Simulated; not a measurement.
Task: energies of removing a hydrogen of F₂H₂OSn, SMILES [OH][SnH]([F])[F], with the program's Python interface. Give the script and its output. Settings (for the species named): MP2, def2-TZVP basis, multiplicity 1.

| atom | x (Å) | y (Å) | z (Å) |
| --- | --- | --- | --- |
| O | 0.1036 | 0.7802 | -1.3562 |
| Sn | 0.1478 | -0.2529 | 0.2922 |
| F | 1.7796 | -1.2564 | 0.3028 |
| F | -1.2786 | -1.4672 | 0.3538 |
| H | -0.8049 | 1.3006 | -1.3183 |
| H | 0.0946 | 0.8316 | 1.6795 |

`f2h2osn_bde.py`:
```python
"""X-H bond energies of F2H2OSn without relaxation."""

import dft

config = {
    "basis": "def2-TZVP",
    "method": "mp2",
}


def total_energy(molecule, charge=0, unpaired=0):
    calc = (
        molecule.calculation()
        .basis(gaussian=config["basis"])
        .correlation(config["method"])
    )
    if charge:
        calc = calc.charge(charge)
    if unpaired:
        calc = calc.spin("collinear", total=unpaired)
    return calc.run().report["free_energy_ev"]

def without(molecule, index):
    rest = dft.Crystal.molecule()
    for i, site in enumerate(molecule.cartesian_sites):
        if i != index:
            rest = rest.atom(site.symbol, site.position_ang)
    return rest


def main() -> None:
    system = (
        dft.Crystal.molecule()
        .atom("O", (0.1036, 0.7802, -1.3562))
        .atom("Sn", (0.1478, -0.2529, 0.2922))
        .atom("F", (1.7796, -1.2564, 0.3028))
        .atom("F", (-1.2786, -1.4672, 0.3538))
        .atom("H", (-0.8049, 1.3006, -1.3183))
        .atom("H", (0.0946, 0.8316, 1.6795))
    )

    whole = total_energy(system, 0)
    hydrogen = total_energy(dft.Crystal.molecule().atom("H", (0, 0, 0)), 0, 1)
    print(f"E(molecule) = {whole:.5f} eV, E(H) = {hydrogen:.5f} eV")
    for index in [4, 5]:
        radical = total_energy(without(system, index), 0, 1)
        print(f"H{index}: homolysis {(radical + hydrogen - whole):.3f} eV")


if __name__ == "__main__":
    main()
```

Output of `python f2h2osn_bde.py`:
```text
E(molecule) = -13320.10263 eV, E(H) = -13.60052 eV
H4: homolysis 5.304 eV
H5: homolysis 3.031 eV
```

Reading the output:
- Total energies depend on the basis set; only differences at equal settings carry meaning.
- The geometry is a force-field or estimated start, not a minimum of this method, and the basis set is short of its limit. All parts are taken at fixed geometry, without zero-point energy.
- def2 sets replace the cores of elements past krypton by effective core potentials.
- The spin-orbit lowering of heavy atoms is left out.
- Timing: 41 s on 1 thread of Arm Neoverse V1, on a shared host, peak memory 0.41 GiB.
